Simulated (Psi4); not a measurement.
# CAM-B3LYP/def2-SVP run of C4F6 (SMILES FC1=C(F)C(F)(F)C1(F)F)

What is the vertical ionisation energy of C4F6 at CAM-B3LYP/def2-SVP? Input form: a Python script.

The calculation is run with Psi4 1.11.

## (1) The structure to begin with

The species is C4F6 (10 atoms), meant as a singlet with charge 0. As SMILES, `FC1=C(F)C(F)(F)C1(F)F`. The shape is that of a PBE0-D4/def2-TZVP optimisation.

Bond lengths: F1–C2 1.301 Å, C2–C3 1.334 Å, C3–F4 1.301 Å, C3–C5 1.496 Å, C5–F6 1.340 Å, C5–F7 1.340 Å, C2–C8 1.496 Å, C5–C8 1.568 Å, C8–F9 1.340 Å, C8–F10 1.340 Å. Some angles: F1–C2–C3 135.0°, F1–C2–C8 130.6°, C3–C2–C8 94.5°, C2–C3–F4 135.0°, C2–C3–C5 94.5°, F4–C3–C5 130.6°, C3–C5–F6 116.5°, C3–C5–F7 116.5°, C3–C5–C8 85.5°, F6–C5–F7 107.6°.

## (2) Energy and gradient at CAM-B3LYP/def2-SVP

The input, run.py:

```python
import psi4

psi4.set_memory(2200000000)
psi4.set_num_threads(1)
psi4.core.set_output_file('c4f6.out', False)

geom = psi4.geometry("""
F     -0.072120    -2.316230     0.763630
C     -0.087540    -1.109800     0.277030
C     -0.606330    -0.538520    -0.811440
F     -1.305940    -0.957560    -1.825060
C     -0.097240     0.828870    -0.479530
F     -1.021680     1.768480    -0.236800
F      0.801770     1.353470    -1.323900
C      0.512470     0.157580     0.799350
F      0.026610     0.614420     1.961950
F      1.849980     0.199290     0.874760
symmetry c1
""")

psi4.set_options({
    'basis': 'def2-SVP',
    'puream': True,
    'e_convergence': 1e-09,
    'd_convergence': 1e-08,
    'scf_type': 'pk',
    'dft_radial_points': 99,
    'dft_spherical_points': 590,
})

result, w = psi4.gradient("cam-b3lyp", molecule=geom, return_wfn=True)
psi4.oeprop(w, "DIPOLE", "MULLIKEN_CHARGES", "MAYER_INDICES")
print('gradient / Eh bohr^-1')
print(result.np.round(6))
print(f'energy = {w.energy():.10f} Eh')
for k, v in sorted(psi4.core.scalar_variables().items()):
    print(f'{k:45s} {v:18.10f}')
```

Started as:

```sh
$ python run.py
```

c4f6.out:

```text
[...]
  Running in c1 symmetry.
[...]
  Nuclear repulsion =  597.085670725321961
[...]
  Multiplicity = 1
[...]
  Nalpha       = 39
  Nbeta        = 39
[...]
    Number of basis functions: 140
[...]
   @RKS iter   1:  -750.51187893031272    1.26920e-01   3.93462e-03 ADIIS/DIIS
[...]
   @RKS iter  11:  -750.61482676285664   -3.06954e-12   1.92842e-09 DIIS
[...]
    Orbital Energies [Eh]
    ---------------------
    Doubly Occupied:
       1A    -24.836328     2A    -24.836136     3A    -24.803036
       4A    -24.803021     5A    -24.802901     6A    -24.802884
       7A    -10.465541     8A    -10.465495     9A    -10.402022
      10A    -10.401287    11A     -1.372373    12A     -1.359784
      13A     -1.358386    14A     -1.348965    15A     -1.298034
      16A     -1.287315    17A     -1.022723    18A     -0.795481
      19A     -0.785861    20A     -0.713126    21A     -0.708356
      22A     -0.689050    23A     -0.679306    24A     -0.651020
      25A     -0.641994    26A     -0.639851    27A     -0.609772
      28A     -0.584561    29A     -0.568036    30A     -0.564307
      31A     -0.554444    32A     -0.536669    33A     -0.517958
      34A     -0.510135    35A     -0.495067    36A     -0.494107
[...]
  @RKS Final Energy:  -750.61482676285664
   => Energetics <=
    Nuclear Repulsion Energy =            597.0856707253219611
    One-Electron Energy =               -2227.0386539600413016
    Two-Electron Energy =                 941.9506848876912954
    DFT Exchange-Correlation Energy =     -62.6125284158285709
    Empirical Dispersion Energy =           0.0000000000000000
    VV10 Nonlocal Energy =                  0.0000000000000000
    Total Energy =                       -750.6148267628566373
[...]
  -Total Gradient:
     Atom            X                  Y                   Z
    ------   -----------------  -----------------  -----------------
       1        0.000044481758     0.002273742444    -0.000792525325
       2       -0.000666221647     0.002123878402    -0.001919733194
       3        0.001460451354    -0.000222294174     0.002535918047
       4        0.001296524558     0.000902887391     0.001825566169
       5       -0.001508109405    -0.004403017825    -0.000829449698
       6       -0.000782790999     0.001791633063    -0.001305786719
       7       -0.000194539881     0.001656018845    -0.001651320923
       8       -0.001969231519    -0.003874433105    -0.001860579450
       9        0.000874970542    -0.000037556153     0.002180601046
      10        0.001461423730    -0.000170455782     0.001830346870
[...]
 Multipole Moments:
 ------------------------------------------------------------------------------------
     Multipole            Electronic (a.u.)      Nuclear  (a.u.)        Total (a.u.)
 ------------------------------------------------------------------------------------
 L = 1.  Multiply by 2.5417464519 to convert [e a0] to [Debye]
 Dipole X            :         -0.0022687           -0.1947142           -0.1969830
 Dipole Y            :         -0.0054308           -0.4625295           -0.4679603
 Dipole Z            :         -0.0017847           -0.1499575           -0.1517422
 Magnitude           :                                                    0.5299197
[...]
  Mulliken Charges: (a.u.)
   Center  Symbol    Alpha    Beta     Spin     Total
       1     F     4.55738  4.55738  0.00000 -0.11475
       2     C     2.93121  2.93121  0.00000  0.13759
       3     C     2.93120  2.93120  0.00000  0.13759
       4     F     4.55737  4.55737  0.00000 -0.11475
       5     C     2.84237  2.84237  0.00000  0.31526
       6     F     4.58452  4.58452  0.00000 -0.16904
       7     F     4.58453  4.58453  0.00000 -0.16906
       8     C     2.84237  2.84237  0.00000  0.31527
       9     F     4.58453  4.58453  0.00000 -0.16907
      10     F     4.58452  4.58452  0.00000 -0.16904
[...]
```

On the terminal:

```text
gradient / Eh bohr^-1
[[ 4.400e-05  2.274e-03 -7.930e-04]
 [-6.660e-04  2.124e-03 -1.920e-03]
 [ 1.460e-03 -2.220e-04  2.536e-03]
 [ 1.297e-03  9.030e-04  1.826e-03]
 [-1.508e-03 -4.403e-03 -8.290e-04]
 [-7.830e-04  1.792e-03 -1.306e-03]
 [-1.950e-04  1.656e-03 -1.651e-03]
 [-1.969e-03 -3.874e-03 -1.861e-03]
 [ 8.750e-04 -3.800e-05  2.181e-03]
 [ 1.461e-03 -1.700e-04  1.830e-03]]
energy = -750.6148267629 Eh
CURRENT ENERGY                                   -750.6148267629
CURRENT REFERENCE ENERGY                         -750.6148267629
DD SOLVATION ENERGY                                 0.0000000000
DFT FUNCTIONAL TOTAL ENERGY                      -750.6148267629
DFT TOTAL ENERGY                                 -750.6148267629
DFT VV10 ENERGY                                     0.0000000000
DFT XC ENERGY                                     -62.6125284158
GRID ELECTRONS ALPHA                               39.0000001005
GRID ELECTRONS BETA                                39.0000001005
GRID ELECTRONS TOTAL                               78.0000002009
NUCLEAR REPULSION ENERGY                          597.0856707253
ONE-ELECTRON ENERGY                             -2227.0386539600
PCM POLARIZATION ENERGY                             0.0000000000
PE ENERGY                                           0.0000000000
SCF ITERATION ENERGY                             -750.6148267629
SCF ITERATIONS                                     11.0000000000
SCF TOTAL ENERGY                                 -750.6148267629
TWO-ELECTRON ENERGY                               941.9506848877
XC GRID RADIAL POINTS                              99.0000000000
XC GRID SPHERICAL POINTS                          590.0000000000
XC GRID TOTAL POINTS                           544393.0000000000
```

Run time: 84 s. Hardware: 1 thread of AMD EPYC 7R43 (Zen 3), shared host; peak memory 1.5 GiB.

## (3) The doublet cation

The input, c4f6.xyz:

```xyz
10
C4F6
F     -0.072120    -2.316230     0.763630
C     -0.087540    -1.109800     0.277030
C     -0.606330    -0.538520    -0.811440
F     -1.305940    -0.957560    -1.825060
C     -0.097240     0.828870    -0.479530
F     -1.021680     1.768480    -0.236800
F      0.801770     1.353470    -1.323900
C      0.512470     0.157580     0.799350
F      0.026610     0.614420     1.961950
F      1.849980     0.199290     0.874760
```

The input, c4f6.py:

```python
import psi4

psi4.set_memory('2200 MB')
psi4.set_num_threads(1)
psi4.core.set_output_file('output.dat', False)

with open('c4f6.xyz') as f:
    atoms = ''.join(f.readlines()[2:])
molecule = psi4.geometry('1 2\n' + atoms + 'symmetry c1')

psi4.set_options({
    'basis': 'def2-SVP',
    'reference': 'uks',
    'puream': True,
    'e_convergence': 1e-09,
    'd_convergence': 1e-08,
    'scf_type': 'pk',
    'dft_radial_points': 99,
    'dft_spherical_points': 590,
    'maxiter': 100,
})

result, w = psi4.gradient("CAM-B3LYP", return_wfn=True)
psi4.oeprop(w, "LOWDIN_CHARGES", "DIPOLE", "QUADRUPOLE", title="CAM-B3LYP")
print('gradient / Eh bohr^-1')
print(result.np.round(6))
print(f'energy = {w.energy():.10f} Eh')
```

Started as:

```sh
$ python c4f6.py
```

output.dat (excerpt; [...] marks lines left out):

```text
[...]
  Running in c1 symmetry.
[...]
  Nuclear repulsion =  597.085670725321961
[...]
  Multiplicity = 2
[...]
  Nalpha       = 39
  Nbeta        = 38
[...]
    Number of basis functions: 140
[...]
   @UKS iter   1:  -750.09684079901785    5.41958e-01   3.72914e-03 ADIIS/DIIS
[...]
   @UKS iter  14:  -750.19549619503471   -2.61480e-12   5.95134e-09 DIIS
[...]
   @S^2 Observed:                7.525583175E-01
[...]
  @UKS Final Energy:  -750.19549619503471
   => Energetics <=
    Nuclear Repulsion Energy =            597.0856707253219611
    One-Electron Energy =               -2208.2030433988056757
    Two-Electron Energy =                 923.2260922029922767
    DFT Exchange-Correlation Energy =     -62.3042157245433188
    Empirical Dispersion Energy =           0.0000000000000000
    VV10 Nonlocal Energy =                  0.0000000000000000
    Total Energy =                       -750.1954961950347069
[...]
  -Total Gradient:
     Atom            X                  Y                   Z
    ------   -----------------  -----------------  -----------------
       1        0.003967485304    -0.045181978698     0.023906711526
       2       -0.031861573693     0.101900924696    -0.092348640493
       3        0.070293359191    -0.010586998090     0.121954267828
       4       -0.027440204005    -0.010592359963    -0.041987824128
       5       -0.011111475569    -0.063959338251     0.005800055153
       6       -0.007461835216     0.025129524498     0.000028924027
       7        0.011299349374     0.020858040863    -0.011151765198
       8       -0.032711726516    -0.040159322156    -0.039562500857
       9        0.003142784867     0.013452035853     0.022280086658
      10        0.021901080918     0.009180556590     0.011093942554
[...]
 Multipole Moments:
[...]
```

The script printed:

```text
gradient / Eh bohr^-1
[[ 3.96700e-03 -4.51820e-02  2.39070e-02]
 [-3.18620e-02  1.01901e-01 -9.23490e-02]
 [ 7.02930e-02 -1.05870e-02  1.21954e-01]
 [-2.74400e-02 -1.05920e-02 -4.19880e-02]
 [-1.11110e-02 -6.39590e-02  5.80000e-03]
 [-7.46200e-03  2.51300e-02  2.90000e-05]
 [ 1.12990e-02  2.08580e-02 -1.11520e-02]
 [-3.27120e-02 -4.01590e-02 -3.95630e-02]
 [ 3.14300e-03  1.34520e-02  2.22800e-02]
 [ 2.19010e-02  9.18100e-03  1.10940e-02]]
energy = -750.1954961950 Eh
```

Run time: 2.1 min. Hardware: 1 thread of AMD EPYC 7R43 (Zen 3), shared host; peak memory 1.5 GiB.

## (4) Summary of results

Level: CAM-B3LYP/def2-SVP.

| quantity | value |
| --- | --- |
| singlet C4F6: total energy | -750.61483 Eh |
| singlet C4F6: dipole moment | 1.35 D |
| singlet C4F6: HOMO energy | -10.22 eV |
| singlet C4F6: LUMO energy | 0.42 eV |
| singlet C4F6: HOMO–LUMO gap | 10.64 eV |
| singlet C4F6: largest force on an atom | 0.243 eV/Å |
| doublet cation: total energy | -750.19550 Eh |
| doublet cation: HOMO energy (highest over α and β) | -17.31 eV |
| doublet cation: LUMO energy (lowest over α and β) | -12.59 eV |
| doublet cation: ⟨S²⟩ | 0.753 |
| doublet cation: largest force on an atom | 7.259 eV/Å |
| vertical ionisation energy (to the doublet cation) | 11.411 eV |

**Reading.** The vertical ionisation energy comes to 11.41 eV (263 kcal/mol). −ε(HOMO) before ionisation, 10.22 eV, is 1.19 eV below this ionisation energy. Mulliken charges (singlet C4F6) run from -0.17 on F9 to +0.32 on C8.
